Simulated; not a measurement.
# CH₄O₂Si: geometry optimisation

Aim: relax CH₄O₂Si at this level.

Program: an electronic-structure code. Level of theory: RKS PBE0-D4/def2-SVP. These are calculated values, not measurements.

### 1 Starting geometry

8 atoms, charge 0, spin multiplicity 1.

Atoms are counted from 1 here; the program's logs count them from 0.

Bond lengths: O1–Si2 1.558 Å, Si2–C3 1.889 Å, Si2–H5 1.507 Å, C3–O4 1.407 Å, C3–H6 1.121 Å, C3–H7 1.122 Å, O4–H8 0.982 Å. Angles: O1–Si2–C3 116.2°, O1–Si2–H5 125.5°, C3–Si2–H5 118.3°, Si2–C3–O4 109.7°, Si2–C3–H6 109.0°, Si2–C3–H7 108.7°, O4–C3–H6 112.2°, O4–C3–H7 112.5°, H6–C3–H7 104.7°, C3–O4–H8 107.1°.

Coordinates:

```xyz
8
CH4O2Si
O    -0.25314    0.46977   -2.06052
Si   -0.51106    0.85346   -0.57259
C     0.18743   -0.32717    0.72613
O     0.82836   -1.40597    0.08988
H    -1.25482    2.07563   -0.10016
H    -0.64446   -0.66517    1.39709
H     0.87908    0.24626    1.39789
H     0.76860   -1.24681   -0.87772
```

### 2 Relaxation

input.yaml reads:

```yaml
crystal:
  periodic: [false, false, false]
  atoms:
    - { symbol: O, position_ang: [-0.253144, 0.469772, -2.060524] }
    - { symbol: Si, position_ang: [-0.511057, 0.853456, -0.572595] }
    - { symbol: C, position_ang: [0.187435, -0.32717, 0.726133] }
    - { symbol: O, position_ang: [0.828356, -1.405968, 0.089881] }
    - { symbol: H, position_ang: [-1.254817, 2.07563, -0.100157] }
    - { symbol: H, position_ang: [-0.644463, -0.665168, 1.397088] }
    - { symbol: H, position_ang: [0.879078, 0.24626, 1.39789] }
    - { symbol: H, position_ang: [0.768602, -1.246812, -0.877725] }
basis:
  gaussian: { orbitals: def2-SVP }
hamiltonian:
  xc: pbe0
  dispersion: d4
output:
  forces: true
relax:
  f_tol: 0.003
  max_steps: 120
```

Command:

```bash
dft run input.yaml --threads 1 --pin off --max-ram 2560MiB --backend cpu --events-out ev --progress --plain --runs-dir out
```

The program printed:

```text
Warning: RAYON_NUM_THREADS=1 ignored (pool sized by the plan → 1); use --threads N
The last accepted step is kept in <dir> (removed where the run ends without a failure and the disk answers)
Engine: dft, aarch64-unknown-linux-gnu
Functional definition: PBE0
  parameter a = 0.25
  parameter kappa = 0.804
  parameter beta = 0.06672455060314922
  exchange = (1 - a)*pbe_x(kappa = kappa, mu = beta*pi^2/3) + a*exact_x
  correlation = pbe_c(beta = beta)
836 factors; integrals over basis functions are off by at most 3.7e-4 eV
mean field evaluation 1: about -13048.2254 eV, gradient 6.8e1 eV
mean field evaluation 2: about -12993.2999 eV, gradient 1.6e2 eV
mean field evaluation 4: about -13057.3140 eV, gradient 1.2e1 eV
mean field evaluation 8: about -13057.5860 eV, gradient 4.0e-1 eV
mean field -13057.58635569 eV, -479.8574478219 hartree, gradient 3.6e-5 eV, S^2 0.000000; 0 other end points of the search recorded, 0 dependent functions left out
the calculation of the forces begins
reference -13057.58637707 eV, -479.8574486073 hartree; 20, 20 occupied and 60, 60 virtual orbitals, 836 factors
relax step   1: F+E_penalty+E_count = -13057.70604646 eV  Δ(F+E_penalty+E_count) = +0.000e0 eV  max|allowed force component| = 1.056e0 eV/Å  Δτ_max = 0.0000 Å  (25 SCF iters, accepted)
these checks for a lower state are left out or cut short: starts, cluster_reference, orbital_swaps, neighbouring_geometries, increment
836 factors; integrals over basis functions are off by at most 3.8e-4 eV
mean field evaluation 16: about -13057.5930 eV, gradient 1.3e0 eV
mean field -13057.60886737 eV, -479.8582751105 hartree, gradient 5.5e-5 eV, S^2 0.000000; 0 other end points of the search recorded, 0 dependent functions left out
the calculation of the forces begins
reference -13057.60888872 eV, -479.8582758954 hartree; 20, 20 occupied and 60, 60 virtual orbitals, 836 factors
relax step   2: F+E_penalty+E_count = -13057.72883828 eV  Δ(F+E_penalty+E_count) = -2.279e-2 eV  max|allowed force component| = 5.088e-1 eV/Å  Δτ_max = 0.0165 Å  (27 SCF iters, accepted)
these checks for a lower state are left out or cut short: starts, cluster_reference, orbital_swaps, neighbouring_geometries, increment
836 factors; integrals over basis functions are off by at most 3.7e-4 eV
mean field -13057.61300846 eV, -479.8584272928 hartree, gradient 5.3e-5 eV, S^2 0.000000; 0 other end points of the search recorded, 0 dependent functions left out
the calculation of the forces begins
reference -13057.61302980 eV, -479.8584280771 hartree; 20, 20 occupied and 60, 60 virtual orbitals, 836 factors
relax step   3: F+E_penalty+E_count = -13057.73312373 eV  Δ(F+E_penalty+E_count) = -4.285e-3 eV  max|allowed force component| = 4.391e-2 eV/Å  Δτ_max = 0.0111 Å  (27 SCF iters, accepted)
these checks for a lower state are left out or cut short: starts, cluster_reference, orbital_swaps, neighbouring_geometries, increment
836 factors; integrals over basis functions are off by at most 3.7e-4 eV
mean field -13057.61322158 eV, -479.8584351248 hartree, gradient 1.1e-5 eV, S^2 0.000000; 0 other end points of the search recorded, 0 dependent functions left out
the calculation of the forces begins
reference -13057.61324291 eV, -479.8584359090 hartree; 20, 20 occupied and 60, 60 virtual orbitals, 836 factors
relax step   4: F+E_penalty+E_count = -13057.73330720 eV  Δ(F+E_penalty+E_count) = -1.835e-4 eV  max|allowed force component| = 1.279e-2 eV/Å  Δτ_max = 0.0049 Å  (24 SCF iters, accepted)
these checks for a lower state are left out or cut short: starts, cluster_reference, orbital_swaps, neighbouring_geometries, increment
836 factors; integrals over basis functions are off by at most 3.6e-4 eV
mean field evaluation 32: about -13057.5989 eV, gradient 5.6e-1 eV
mean field -13057.61344826 eV, -479.8584434552 hartree, gradient 5.3e-5 eV, S^2 0.000000; 0 other end points of the search recorded, 0 dependent functions left out
the calculation of the forces begins
reference -13057.61346959 eV, -479.8584442390 hartree; 20, 20 occupied and 60, 60 virtual orbitals, 836 factors
relax step   5: F+E_penalty+E_count = -13057.73346277 eV  Δ(F+E_penalty+E_count) = -1.556e-4 eV  max|allowed force component| = 1.570e-2 eV/Å  Δτ_max = 0.0099 Å  (27 SCF iters, accepted)
these checks for a lower state are left out or cut short: starts, cluster_reference, orbital_swaps, neighbouring_geometries, increment
836 factors; integrals over basis functions are off by at most 3.5e-4 eV
mean field -13057.61354618 eV, -479.8584470538 hartree, gradient 5.3e-5 eV, S^2 0.000000; 0 other end points of the search recorded, 0 dependent functions left out
the calculation of the forces begins
reference -13057.61356750 eV, -479.8584478373 hartree; 20, 20 occupied and 60, 60 virtual orbitals, 836 factors
relax step   6: F+E_penalty+E_count = -13057.73352162 eV  Δ(F+E_penalty+E_count) = -5.885e-5 eV  max|allowed force component| = 4.743e-3 eV/Å  Δτ_max = 0.0066 Å  (27 SCF iters, accepted)
these checks for a lower state are left out or cut short: starts, cluster_reference, orbital_swaps, neighbouring_geometries, increment
836 factors; integrals over basis functions are off by at most 3.5e-4 eV
mean field -13057.61355844 eV, -479.8584475043 hartree, gradient 2.7e-5 eV, S^2 0.000000; 0 other end points of the search recorded, 0 dependent functions left out
the calculation of the forces begins
reference -13057.61357976 eV, -479.8584482878 hartree; 20, 20 occupied and 60, 60 virtual orbitals, 836 factors
relax step   7: F+E_penalty+E_count = -13057.73352654 eV  Δ(F+E_penalty+E_count) = -4.921e-6 eV  max|allowed force component| = 1.247e-3 eV/Å  Δτ_max = 0.0025 Å  (23 SCF iters, accepted)
836 factors; integrals over basis functions are off by at most 3.5e-4 eV
mean field -13057.61355844 eV, -479.8584475043 hartree, gradient 2.7e-5 eV, S^2 0.000000; 1 other end points of the search recorded, 0 dependent functions left out
the calculation of the forces begins
reference -13057.61357976 eV, -479.8584482878 hartree; 20, 20 occupied and 60, 60 virtual orbitals, 836 factors
Total energy: -13057.73354786 eV, -479.8628570342 hartree
Atom 0 at    -0.269012     0.483490    -2.049730 Å, force    -0.000115    -0.000110     0.000095 eV/Å
Atom 1 at    -0.505928     0.849695    -0.576301 Å, force    -0.000032     0.000081    -0.000523 eV/Å
Atom 2 at     0.184574    -0.318946     0.715138 Å, force    -0.000770     0.001247     0.000982 eV/Å
Atom 3 at     0.832572    -1.390148     0.098608 Å, force     0.000670    -0.000581    -0.000692 eV/Å
Atom 4 at    -1.236503     2.054218    -0.085690 Å, force     0.000201    -0.000039     0.000306 eV/Å
Atom 5 at    -0.643905    -0.658281     1.373109 Å, force    -0.000053    -0.000197    -0.000225 eV/Å
Atom 6 at     0.865244     0.248417     1.385585 Å, force     0.000027    -0.000037     0.000037 eV/Å
Atom 7 at     0.772947    -1.268444    -0.860728 Å, force     0.000071    -0.000364     0.000021 eV/Å
Dipole moment:    -0.217750     0.353052     0.598112 e Å
```

Run time: 19 s. Hardware: 1 thread of Arm Neoverse V2, shared host; peak memory 0.15 GiB.

Step by step:

```csv
step,energy from step 1 (eV),largest force component (eV/Å)
1,0.0000,1.0564
2,-0.0228,0.5088
3,-0.0271,0.0439
4,-0.0273,0.0128
5,-0.0274,0.0157
6,-0.0275,0.0047
7,-0.0275,0.0012
```

Bond lengths before and after, largest changes first:

| bond | before (Å) | after (Å) | change (Å) |
| --- | --- | --- | --- |
| O1–Si2 | 1.558 | 1.537 | -0.021 |
| Si2–C3 | 1.889 | 1.874 | -0.015 |
| Si2–H5 | 1.507 | 1.492 | -0.015 |
| O4–H8 | 0.982 | 0.969 | -0.014 |
| C3–O4 | 1.407 | 1.396 | -0.011 |
| C3–H7 | 1.122 | 1.111 | -0.011 |
| C3–H6 | 1.121 | 1.111 | -0.010 |

### 3 Outcome

```
             quantity      value
        energy gained  0.0275 eV
root mean square move    0.022 Å
        dipole moment     3.50 D
```

Bond lengths: O1–Si2 1.537 Å, Si2–C3 1.874 Å, Si2–H5 1.492 Å, C3–O4 1.396 Å, C3–H6 1.111 Å, C3–H7 1.111 Å, O4–H8 0.969 Å. Angles: O1–Si2–C3 117.1°, O1–Si2–H5 125.7°, C3–Si2–H5 117.2°, Si2–C3–O4 110.2°, Si2–C3–H6 108.9°, Si2–C3–H7 108.9°, O4–C3–H6 111.9°, O4–C3–H7 112.0°, H6–C3–H7 104.8°, C3–O4–H8 108.2°. No frequencies were computed here.
